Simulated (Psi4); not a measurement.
# HF/3-21G run of GeClF (SMILES [F][Ge][Cl])

Aim: the vertical singlet–triplet gap of GeClF at HF/3-21G, from 2 runs. 

The calculation is run with Psi4 1.11.

### Step 1. The structure to begin with

GeClF has 3 atoms, charge 0, and is taken as a singlet. SMILES: `[F][Ge][Cl]`. The coordinates come from a PBE0-D4/def2-TZVP relaxation.

Bond lengths: F1–Ge2 1.748 Å, Ge2–Cl3 2.180 Å. Angles: F1–Ge2–Cl3 98.3°.

### Step 2. A single-point energy at HF/3-21G

The input, input.json:

```json
{
 "schema_name": "qcschema_input",
 "schema_version": 1,
 "molecule": {
  "schema_name": "qcschema_molecule",
  "schema_version": 2,
  "symbols": ["F", "Ge", "Cl"],
  "geometry": [0.20862576, 2.68095445, 0.38966153, -1.44148309, 0.06727425, -0.77535463, 1.21244828, -2.87068296, 0.36093769],
  "molecular_charge": 0,
  "molecular_multiplicity": 1,
  "fix_symmetry": "c1"
 },
 "driver": "energy",
 "model": {
  "method": "scf",
  "basis": "3-21G"
 },
 "keywords": {
  "reference": "rhf",
  "puream": true,
  "e_convergence": 1e-09,
  "d_convergence": 1e-08,
  "scf_type": "pk",
  "scf_properties": ["MULLIKEN_CHARGES", "QUADRUPOLE", "LOWDIN_CHARGES"]
 }
}
```

Command:

```
$ psi4 --qcschema input.json -n 1 --memory 2200MB
```

stdout:

```text
[...]
  Running in c1 symmetry.
[...]
  Nuclear repulsion =  246.377351970160703
[...]
  Multiplicity = 1
[...]
  Nalpha       = 29
  Nbeta        = 29
[...]
    Number of basis functions: 44
[...]
   @RHF iter   1: -2621.39668174228336   -4.53698e+00   1.52445e-02 DIIS/ADIIS
[...]
   @RHF iter  11: -2621.63045320467427    2.72848e-12   2.20856e-09 DIIS
[...]
    Orbital Energies [Eh]
    ---------------------
    Doubly Occupied:
       1A   -402.778412     2A   -104.093442     3A    -52.002069
       4A    -46.013055     5A    -46.012675     6A    -46.011707
       7A    -26.123204     8A    -10.489079     9A     -7.952019
      10A     -7.948896    11A     -7.948460    12A     -7.228027
      13A     -5.181039    14A     -5.179031    15A     -5.174231
      16A     -1.642614    17A     -1.630470    18A     -1.630129
      19A     -1.625310    20A     -1.621904    21A     -1.518848
      22A     -1.096263    23A     -0.712030    24A     -0.619004
      25A     -0.608004    26A     -0.559371    27A     -0.471880
      28A     -0.469483    29A     -0.400266
[...]
  @RHF Final Energy: -2621.63045320467427
   => Energetics <=
    Nuclear Repulsion Energy =            246.3773519701607029
    One-Electron Energy =               -4146.5337680237826135
    Two-Electron Energy =                1278.5259628489477564
    Total Energy =                      -2621.6304532046742679
[...]
 Multipole Moments:
 ------------------------------------------------------------------------------------
     Multipole            Electronic (a.u.)      Nuclear  (a.u.)        Total (a.u.)
 ------------------------------------------------------------------------------------
 L = 1.  Multiply by 2.5417464519 to convert [e a0] to [Debye]
 Dipole X            :         -5.3619452            4.0496531           -1.3122921
 Dipole Y            :          2.6805226           -2.3583850            0.3221376
 Dipole Z            :          0.0000000           -0.0000000            0.0000000
 Magnitude           :                                                    1.3512525
 L = 2.  Multiply by 1.3450342976 to convert [e a0^2] to [Debye ang]
 Quadrupole XX       :       -127.9758476           99.7587349          -28.2171127
 Quadrupole XY       :         66.7119240          -66.3360577            0.3758663
[...]
  Mulliken Charges: (a.u.)
   Center  Symbol    Alpha    Beta     Spin     Total
       1     F     4.76631  4.76631  0.00000 -0.53261
       2    GE    15.45530 15.45530  0.00000  1.08940
       3    CL     8.77839  8.77839  0.00000 -0.55679
   Total alpha = 29.00000, Total beta = 29.00000, Total charge =  0.00000
  Lowdin Charges: (a.u.)
   Center  Symbol    Alpha    Beta     Spin     Total
       1     F     4.70824  4.70824  0.00000 -0.41648
       2    GE    15.60994 15.60994  0.00000  0.78012
       3    CL     8.68182  8.68182  0.00000 -0.36364
[...]
```

The result, in JSON:

```text
{
 "driver": "energy",
 "model": {
  "method": "scf",
  "basis": "3-21G"
 },
 "success": true,
 "return_result": -2621.6304532046743,
 "properties": {
  "calcinfo_nbasis": 44,
  "calcinfo_nmo": 44,
  "calcinfo_nalpha": 29,
  "calcinfo_nbeta": 29,
  "calcinfo_natom": 3,
  "nuclear_repulsion_energy": 246.3773519701607,
  "return_energy": -2621.6304532046743,
  "scf_one_electron_energy": -4146.533768023783,
  "scf_two_electron_energy": 1278.5259628489478,
  "scf_dipole_moment": [-1.312292113505693, 0.3221375933178301, 1.1475477807360272e-15],
  "scf_total_energy": -2621.6304532046743,
  "scf_iterations": 11
 }
}
```

Wall time 2.4 s (1 thread of Intel Xeon Platinum 8259CL at 2.50GHz (Skylake/Cascade Lake), shared host); peak memory 0.2 GiB.

### Step 3. The triplet: energy and forces at UHF/3-21G

Changes to input.json since step 2:

```diff
@@ -9,6 +9,6 @@
   "molecular_charge": 0,
-  "molecular_multiplicity": 1,
+  "molecular_multiplicity": 3,
   "fix_symmetry": "c1"
  },
- "driver": "energy",
+ "driver": "gradient",
  "model": {
@@ -18,3 +18,3 @@
  "keywords": {
-  "reference": "rhf",
+  "reference": "uhf",
   "puream": true,
@@ -23,3 +23,4 @@
   "scf_type": "pk",
-  "scf_properties": ["MULLIKEN_CHARGES", "QUADRUPOLE", "LOWDIN_CHARGES"]
+  "maxiter": 100,
+  "scf_properties": ["WIBERG_LOWDIN_INDICES", "MULLIKEN_CHARGES", "LOWDIN_CHARGES"]
  }
```

Command:

```
$ psi4 --qcschema input.json -n 1 --memory 2200MB
```

stdout:

```text
[...]
  Running in c1 symmetry.
[...]
  Nuclear repulsion =  246.377351970160703
[...]
  Multiplicity = 3
[...]
  Nalpha       = 30
  Nbeta        = 28
[...]
    Number of basis functions: 44
[...]
   @UHF iter   1: -2621.10077056178670   -4.24107e+00   1.78308e-02 DIIS/ADIIS
[...]
   @UHF iter  17: -2621.53562671515101   -4.09273e-12   9.57941e-09 DIIS
[...]
   @S^2 Observed:                2.006417567E+00
[...]
    Orbital Energies [Eh]
    ---------------------
    Alpha Occupied:
       1A   -402.782889     2A   -104.114327     3A    -52.007318
       4A    -46.020325     5A    -46.018741     6A    -46.017151
       7A    -26.125703     8A    -10.508248     9A     -7.975533
      10A     -7.967870    11A     -7.966835    12A     -7.237054
      13A     -5.190830    14A     -5.190216    15A     -5.185841
      16A     -1.651890    17A     -1.636533    18A     -1.634951
      19A     -1.634762    20A     -1.631213    21A     -1.523437
      22A     -1.115634    23A     -0.744845    24A     -0.632783
      25A     -0.621605    26A     -0.587357    27A     -0.499029
      28A     -0.484845    29A     -0.466312    30A     -0.303449
    Alpha Virtual:
[...]
  @UHF Final Energy: -2621.53562671515101
   => Energetics <=
    Nuclear Repulsion Energy =            246.3773519701607029
    One-Electron Energy =               -4146.1164536903197586
    Two-Electron Energy =                1278.2034750050079310
    Total Energy =                      -2621.5356267151510110
  UHF NO Occupations:
  HONO-2 :   28  A 1.9980657
  HONO-1 :   29  A 1.0000000
  HONO-0 :   30  A 1.0000000
  LUNO+0 :   31  A 0.0019343
  LUNO+1 :   32  A 0.0007516
[...]
 Multipole Moments:
 ------------------------------------------------------------------------------------
     Multipole            Electronic (a.u.)      Nuclear  (a.u.)        Total (a.u.)
 ------------------------------------------------------------------------------------
 L = 1.  Multiply by 2.5417464519 to convert [e a0] to [Debye]
 Dipole X            :         -5.7047744            4.0496531           -1.6551213
 Dipole Y            :          2.4082867           -2.3583850            0.0499017
 Dipole Z            :         -0.0000000           -0.0000000           -0.0000000
 Magnitude           :                                                    1.6558734
[...]
  Mulliken Charges: (a.u.)
   Center  Symbol    Alpha    Beta     Spin     Total
       1     F     4.80503  4.68480  0.12023 -0.48983
       2    GE    16.38333 14.68626  1.69707  0.93042
       3    CL     8.81164  8.62895  0.18269 -0.44059
   Total alpha = 30.00000, Total beta = 28.00000, Total charge =  0.00000
  Lowdin Charges: (a.u.)
   Center  Symbol    Alpha    Beta     Spin     Total
       1     F     4.75446  4.62391  0.13055 -0.37837
       2    GE    16.50892 14.84675  1.66217  0.64432
       3    CL     8.73662  8.52934  0.20728 -0.26596
[...]
  -Total Gradient:
     Atom            X                  Y                   Z
    ------   -----------------  -----------------  -----------------
       1        0.030047766005     0.014165541761    -0.000000000000
       2       -0.024117720293    -0.037798808216     0.000000000000
       3       -0.005930045671     0.023633266472    -0.000000000000
[...]
```

The result, in JSON:

```text
{
 "driver": "gradient",
 "model": {
  "method": "scf",
  "basis": "3-21G"
 },
 "success": true,
 "return_result": [0.030047766005311394, 0.014165541761351125, -9.55738160060353e-17, -0.02411772029263884, -0.03779880821570704, 6.550713390159966e-16, -0.0059300456714782845, 0.02363326647164296, -5.59497523005587e-16],
 "properties": {
  "calcinfo_nbasis": 44,
  "calcinfo_nmo": 44,
  "calcinfo_nalpha": 30,
  "calcinfo_nbeta": 28,
  "calcinfo_natom": 3,
  "nuclear_repulsion_energy": 246.3773519701607,
  "return_energy": -2621.535626715151,
  "return_gradient": [0.030047766005311394, 0.014165541761351125, -9.55738160060353e-17, -0.02411772029263884, -0.03779880821570704, 6.550713390159966e-16, -0.0059300456714782845, 0.02363326647164296, -5.59497523005587e-16],
  "scf_one_electron_energy": -4146.11645369032,
  "scf_two_electron_energy": 1278.203475005008,
  "scf_dipole_moment": [-1.6551212630405026, 0.04990170450649822, -2.5482094746992868e-14],
  "scf_total_energy": -2621.535626715151,
  "scf_total_gradient": [0.030047766005311394, 0.014165541761351125, -9.55738160060353e-17, -0.02411772029263884, -0.03779880821570704, 6.550713390159966e-16, -0.0059300456714782845, 0.02363326647164296, -5.59497523005587e-16],
  "scf_iterations": 17
 }
}
```

Run time: 2.8 s. Hardware: 1 thread of Intel Xeon Platinum 8259CL at 2.50GHz (Skylake/Cascade Lake), shared host; peak memory 0.2 GiB.

### Step 4. Outcome

At HF/3-21G:

| quantity | value |
| --- | --- |
| singlet: total energy | -2621.63045 Eh |
| singlet: dipole moment | 3.43 D |
| singlet: HOMO energy | -10.89 eV |
| singlet: LUMO energy | 0.01 eV |
| singlet: HOMO–LUMO gap | 10.90 eV |
| triplet: total energy | -2621.53563 Eh |
| triplet: dipole moment | 4.21 D |
| triplet: HOMO energy (highest over α and β) | -8.26 eV |
| triplet: LUMO energy (lowest over α and β) | -2.26 eV |
| triplet: ⟨S²⟩ | 2.006 |
| triplet: largest force on an atom | 2.306 eV/Å |
| vertical energy of the triplet above the singlet | 2.580 eV |

In words: At this shape the triplet lies 2.58 eV (249 kJ/mol) above the singlet.
